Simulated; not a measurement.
# Cu(CO)(CN) (C2CuNO): an energy map over two coordinates

A grid of calculations on Cu(CO)(CN) (C2CuNO), to see where the energy is lowest and how it rises around there.

Program: an electronic-structure code. Level of theory: RHF/def2-TZVP. These are calculated values, not measurements.

## Step 1: The system as given

5 atoms, charge 0, spin multiplicity 1.

Atoms are counted from 1 here; the program's logs count them from 0.

Bond lengths: Cu1–C2 1.814 Å, Cu1–C4 1.862 Å, C2–O3 1.145 Å, C4–N5 1.178 Å. Angles: C2–Cu1–C4 179.5°, Cu1–C2–O3 179.3°, Cu1–C4–N5 179.9°.

As a file:

```xyz
5

Cu   -0.0013    0.0124    0.0257
C     0.0045    0.0181    1.8400
O     0.0099    0.0070    2.9853
C    -0.0058   -0.0112   -1.8366
N    -0.0072   -0.0264   -3.0145
```

This geometry comes from a loose relaxation at PBE in a small basis, which is not shown.

## Step 2: Geometry optimisation

Input file input.yaml:

```yaml
crystal:
  periodic: [false, false, false]
  atoms:
    - { symbol: Cu, position_ang: [-0.001292, 0.012392, 0.025701] }
    - { symbol: C, position_ang: [0.004485, 0.018119, 1.840048] }
    - { symbol: O, position_ang: [0.009862, 0.00704, 2.985255] }
    - { symbol: C, position_ang: [-0.00583, -0.01116, -1.836563] }
    - { symbol: "N", position_ang: [-0.007235, -0.026392, -3.01445] }
basis:
  gaussian: { orbitals: def2-TZVP }
hamiltonian:
  xc: hf
output:
  forces: true
relax:
  f_tol: 0.003
  max_steps: 120
```

Run with:

```bash
$ dft run input.yaml --threads 1 --pin off --max-ram 2560MiB --backend cpu --events-out ev --progress --plain --runs-dir out
```

Log, cut to the lines that bear on the results:

```text
Warning: RAYON_NUM_THREADS=1 ignored (pool sized by the plan → 1); use --threads N
[...]
Functional definition: HF
[...]
1513 factors; their error is unknown
[...]
mean field -50179.64458805 eV, -1844.0679256259 hartree, gradient 1.5e-5 eV, S^2 0.000000; 0 other end points of the search recorded, 0 dependent functions left out
[...]
reference -50179.64458805 eV, -1844.0679256259 hartree; 28, 28 occupied and 141, 141 virtual orbitals, 1513 factors
relax step   1: F+E_penalty+E_count = -50179.64458805 eV  Δ(F+E_penalty+E_count) = +0.000e0 eV  max|allowed force component| = 8.835e0 eV/Å  Δτ_max = 0.0000 Å  (43 SCF iters, accepted)
[...]
relax step   6: F+E_penalty+E_count = -50180.22219686 eV  Δ(F+E_penalty+E_count) = +1.286e-3 eV  max|allowed force component| = 4.771e-1 eV/Å  Δτ_max = 0.0106 Å  (38 SCF iters, rejected (line search))
[...]
relax step   7: F+E_penalty+E_count = -50180.22352505 eV  Δ(F+E_penalty+E_count) = -4.205e-5 eV  max|allowed force component| = 5.848e-4 eV/Å  Δτ_max = 0.0041 Å  (39 SCF iters, accepted)
1513 factors; their error is unknown
[...]
mean field -50180.22352505 eV, -1844.0892011684 hartree, gradient 1.6e-5 eV, S^2 0.000000; 1 other end points of the search recorded, 0 dependent functions left out
[...]
reference -50180.22352505 eV, -1844.0892011684 hartree; 28, 28 occupied and 141, 141 virtual orbitals, 1513 factors
Total energy: -50180.22352505 eV, -1844.0892011684 hartree
Atom 0 at    -0.000353     0.001465    -0.041674 Å, force     0.000078    -0.000366    -0.000314 eV/Å
Atom 1 at     0.005734     0.013033     2.035445 Å, force     0.000025    -0.000304    -0.000003 eV/Å
Atom 2 at     0.009041     0.018366     3.130258 Å, force    -0.000051     0.000449     0.000585 eV/Å
Atom 3 at    -0.005683    -0.012189    -1.993900 Å, force    -0.000038    -0.000079     0.000066 eV/Å
Atom 4 at    -0.008749    -0.020675    -3.130138 Å, force    -0.000014     0.000301    -0.000334 eV/Å
Dipole moment:     0.005447     0.013773     1.984483 e Å
```

Run time: 45 s. Hardware: 1 thread of Arm Neoverse V2, shared host; peak memory 0.4 GiB.

The steps of the relaxation: (the energy doesn't fall at every step)

| step | energy from step 1 (eV) | largest force component (eV/Å) |
| --- | --- | --- |
| 1 | 0.0000 | 8.8351 |
| 2 | -0.4282 | 0.8907 |
| 3 | -0.5440 | 0.5983 |
| 4 | -0.5766 | 0.0969 |
| 5 | -0.5789 | 0.0180 |
| 6 | -0.5776 | 0.4771 |
| 7 | -0.5789 | 0.0006 |

Close pairs (by a distance rule), those that changed most:

| bond | before (Å) | after (Å) | change (Å) |
| --- | --- | --- | --- |
| Cu1–C2 | 1.814 | 2.077 | +0.263 |
| Cu1–C4 | 1.862 | 1.952 | +0.090 |
| C2–O3 | 1.145 | 1.095 | -0.050 |
| C4–N5 | 1.178 | 1.136 | -0.042 |

## Step 3: Setting up the map

- angle C2–Cu1–C4 (carried through 180): 9 values from 140 to 220 °
- change of the bonds Cu1–C2, Cu1–C4, all alike: 9 values from −0.222 to 0.343 Å

Nothing else is relaxed (all other coordinates rigid). Energies count from the relaxed molecule at the same level. Points are written as (first, second).

Below, 3 of the grid's runs; all are launched alike.

## Step 4: Grid point (190°, 0.272 Å)

Input file input.yaml:

```yaml
crystal:
  periodic: [false, false, false]
  atoms:
    - { symbol: Cu, position_ang: [-0.000353, 0.001465, -0.041674] }
    - { symbol: C, position_ang: [-0.199921, 0.0145, 2.298958] }
    - { symbol: O, position_ang: [-0.292832, 0.019812, 3.389826] }
    - { symbol: C, position_ang: [-0.201854, -0.014041, -2.256755] }
    - { symbol: "N", position_ang: [-0.304754, -0.0225, -3.388328] }
basis:
  gaussian: { orbitals: def2-TZVP }
hamiltonian:
  xc: hf
output:
  forces: true
```

Run with:

```bash
$ dft run input.yaml --threads 1 --pin off --max-ram 2560MiB --backend cpu --events-out ev --progress --plain --runs-dir out
```

Log, cut to the lines that bear on the results:

```text
Warning: RAYON_NUM_THREADS=1 ignored (pool sized by the plan → 1); use --threads N
[...]
Functional definition: HF
[...]
1513 factors; their error is unknown
[...]
mean field -50179.84514526 eV, -1844.0752959677 hartree, gradient 1.3e-5 eV, S^2 0.000000; 0 other end points of the search recorded, 0 dependent functions left out
[...]
reference -50179.84514526 eV, -1844.0752959677 hartree; 28, 28 occupied and 141, 141 virtual orbitals, 1513 factors
Total energy: -50179.84514526 eV, -1844.0752959677 hartree
Atom 0 at    -0.000353     0.001465    -0.041674 Å, force    -0.255583    -0.009830    -1.319621 eV/Å
Atom 1 at    -0.199921     0.014500     2.298958 Å, force     0.094423    -0.003241    -0.521412 eV/Å
Atom 2 at    -0.292832     0.019812     3.389826 Å, force    -0.026153     0.000831     0.093613 eV/Å
Atom 3 at    -0.201854    -0.014041    -2.256755 Å, force     0.205897     0.012885     1.871963 eV/Å
Atom 4 at    -0.304754    -0.022500    -3.388328 Å, force    -0.018585    -0.000645    -0.124543 eV/Å
Dipole moment:     0.161516     0.015598     2.245863 e Å
```

Wall time 5.1 s (1 thread of Arm Neoverse V2, shared host); peak memory 0.37 GiB.

Energy on the map's scale: 0.378 eV.

## Step 5: The run at (180°, 0.060 Å)

Input file input.yaml:

```yaml
crystal:
  periodic: [false, false, false]
  atoms:
    - { symbol: Cu, position_ang: [-0.000353, 0.001465, -0.041674] }
    - { symbol: C, position_ang: [0.004373, 0.013367, 2.095448] }
    - { symbol: O, position_ang: [0.006892, 0.0187, 3.190262] }
    - { symbol: C, position_ang: [-0.007294, -0.012609, -2.053894] }
    - { symbol: "N", position_ang: [-0.011177, -0.021095, -3.190129] }
basis:
  gaussian: { orbitals: def2-TZVP }
hamiltonian:
  xc: hf
output:
  forces: true
```

Run with:

```bash
$ dft run input.yaml --threads 1 --pin off --max-ram 2560MiB --backend cpu --events-out ev --progress --plain --runs-dir out
```

Log, cut to the lines that bear on the results:

```text
Warning: RAYON_NUM_THREADS=1 ignored (pool sized by the plan → 1); use --threads N
[...]
Functional definition: HF
[...]
1513 factors; their error is unknown
[...]
mean field -50180.19824591 eV, -1844.0882721771 hartree, gradient 1.5e-5 eV, S^2 0.000000; 0 other end points of the search recorded, 0 dependent functions left out
[...]
reference -50180.19824591 eV, -1844.0882721771 hartree; 28, 28 occupied and 141, 141 virtual orbitals, 1513 factors
Total energy: -50180.19824591 eV, -1844.0882721771 hartree
Atom 0 at    -0.000353     0.001465    -0.041674 Å, force    -0.002629    -0.003477    -0.423709 eV/Å
Atom 1 at     0.004373     0.013367     2.095448 Å, force     0.000363    -0.001441    -0.197495 eV/Å
Atom 2 at     0.006892     0.018700     3.190262 Å, force    -0.000279     0.000477     0.008833 eV/Å
Atom 3 at    -0.007294    -0.012609    -2.053894 Å, force     0.002731     0.004292     0.633246 eV/Å
Atom 4 at    -0.011177    -0.021095    -3.190129 Å, force    -0.000186     0.000149    -0.020874 eV/Å
Dipole moment:     0.006740     0.014197     2.046557 e Å
```

Run time: 5.3 s. Hardware: 1 thread of Arm Neoverse V2, shared host; peak memory 0.38 GiB.

On the map this point reads 0.025 eV.

## Step 6: Point (180°, −0.010 Å)

Input file input.yaml:

```yaml
crystal:
  periodic: [false, false, false]
  atoms:
    - { symbol: Cu, position_ang: [-0.000353, 0.001465, -0.041674] }
    - { symbol: C, position_ang: [0.004218, 0.012977, 2.025449] }
    - { symbol: O, position_ang: [0.006737, 0.01831, 3.120264] }
    - { symbol: C, position_ang: [-0.007053, -0.012119, -1.983896] }
    - { symbol: "N", position_ang: [-0.010936, -0.020605, -3.120131] }
basis:
  gaussian: { orbitals: def2-TZVP }
hamiltonian:
  xc: hf
output:
  forces: true
```

Run with:

```bash
$ dft run input.yaml --threads 1 --pin off --max-ram 2560MiB --backend cpu --events-out ev --progress --plain --runs-dir out
```

Log, cut to the lines that bear on the results:

```text
Warning: RAYON_NUM_THREADS=1 ignored (pool sized by the plan → 1); use --threads N
[...]
Functional definition: HF
[...]
1513 factors; their error is unknown
[...]
mean field -50180.22272283 eV, -1844.0891716873 hartree, gradient 1.5e-5 eV, S^2 0.000000; 0 other end points of the search recorded, 0 dependent functions left out
[...]
reference -50180.22272283 eV, -1844.0891716873 hartree; 28, 28 occupied and 141, 141 virtual orbitals, 1513 factors
Total energy: -50180.22272283 eV, -1844.0891716873 hartree
Atom 0 at    -0.000353     0.001465    -0.041674 Å, force    -0.000832     0.000230     0.079932 eV/Å
Atom 1 at     0.004218     0.012977     2.025449 Å, force     0.001057    -0.000071     0.040391 eV/Å
Atom 2 at     0.006737     0.018310     3.120264 Å, force    -0.000349     0.000448     0.000083 eV/Å
Atom 3 at    -0.007053    -0.012119    -1.983896 Å, force     0.000248    -0.000928    -0.122832 eV/Å
Atom 4 at    -0.010936    -0.020605    -3.120131 Å, force    -0.000124     0.000321     0.002426 eV/Å
Dipole moment:     0.006500     0.013701     1.973951 e Å
```

Run time: 5.4 s. Hardware: 1 thread of Arm Neoverse V2, shared host; peak memory 0.38 GiB.

That is 0.0008 eV from the zero.

## Step 7: The map

81 points were computed. Energies in eV, from the relaxed molecule at the same level:

```tsv
change of the bonds Cu1–C2, Cu1–C4, all alike (Å) ↓, angle C2–Cu1–C4 (carried through 180) (°) →	140	150	160	170	180	190	200	210	220
0.343	0.593	0.570	0.552	0.541	0.537	0.541	0.552	0.570	0.593
0.272	0.443	0.414	0.392	0.378	0.374	0.378	0.392	0.415	0.444
0.201	0.314	0.277	0.250	0.233	0.227	0.233	0.250	0.278	0.314
0.131	0.215	0.170	0.136	0.115	0.107	0.115	0.136	0.170	0.216
0.060	0.158	0.102	0.060	0.034	0.025	0.034	0.060	0.102	0.159
−0.010	0.162	0.093	0.043	0.011	0.001	0.012	0.043	0.094	0.163
−0.081	0.253	0.170	0.109	0.072	0.059	0.072	0.110	0.171	0.254
−0.151	0.464	0.365	0.293	0.249	0.234	0.249	0.294	0.367	0.465
−0.222	0.849	0.733	0.649	0.597	0.580	0.598	0.650	0.735	0.851
```

The dipole moment (D) at each point:

| change of the bonds Cu1–C2, Cu1–C4, all alike (Å) ↓, angle C2–Cu1–C4 (carried through 180) (°) → | 140 | 150 | 160 | 170 | 180 | 190 | 200 | 210 | 220 |
| --- | --- | --- | --- | --- | --- | --- | --- | --- | --- |
| 0.343 | 10.91 | 11.01 | 11.09 | 11.14 | 11.16 | 11.14 | 11.09 | 11.01 | 10.91 |
| 0.272 | 10.58 | 10.69 | 10.77 | 10.82 | 10.83 | 10.82 | 10.77 | 10.69 | 10.58 |
| 0.201 | 10.25 | 10.36 | 10.44 | 10.49 | 10.50 | 10.49 | 10.43 | 10.35 | 10.25 |
| 0.131 | 9.92 | 10.02 | 10.10 | 10.16 | 10.17 | 10.16 | 10.10 | 10.02 | 9.92 |
| 0.060 | 9.58 | 9.68 | 9.76 | 9.81 | 9.83 | 9.81 | 9.76 | 9.68 | 9.58 |
| −0.010 | 9.23 | 9.33 | 9.41 | 9.46 | 9.48 | 9.46 | 9.41 | 9.33 | 9.23 |
| −0.081 | 8.87 | 8.97 | 9.05 | 9.10 | 9.11 | 9.10 | 9.04 | 8.97 | 8.87 |
| −0.151 | 8.50 | 8.59 | 8.67 | 8.72 | 8.74 | 8.72 | 8.67 | 8.59 | 8.50 |
| −0.222 | 8.11 | 8.20 | 8.27 | 8.32 | 8.33 | 8.32 | 8.27 | 8.20 | 8.11 |

## Step 8: Results

| quantity | value |
| --- | --- |
| lowest point | (180°, −0.010 Å), 0.0008 eV |
| highest computed point | (220°, −0.222 Å), 0.850 eV above the lowest |
| dipole moment (D) | 8.11 at (220°, −0.222 Å) to 11.16 at (180°, 0.343 Å); 9.48 at the lowest point |
| time for the whole task | 8.2 min on 1 thread, shared host |

**Reading.** The lowest computed point is at (180°, −0.010 Å), 0.0008 eV from the relaxed molecule at the same level. The grid is coarse, so the lowest point of the scanned range may lie between grid points; coordinates that were held can hide deeper minima. No other kind of well shows on this grid. The highest computed point, (220°, −0.222 Å), lies 0.850 eV above the lowest. Round the minimum the two coordinates are nearly uncoupled.
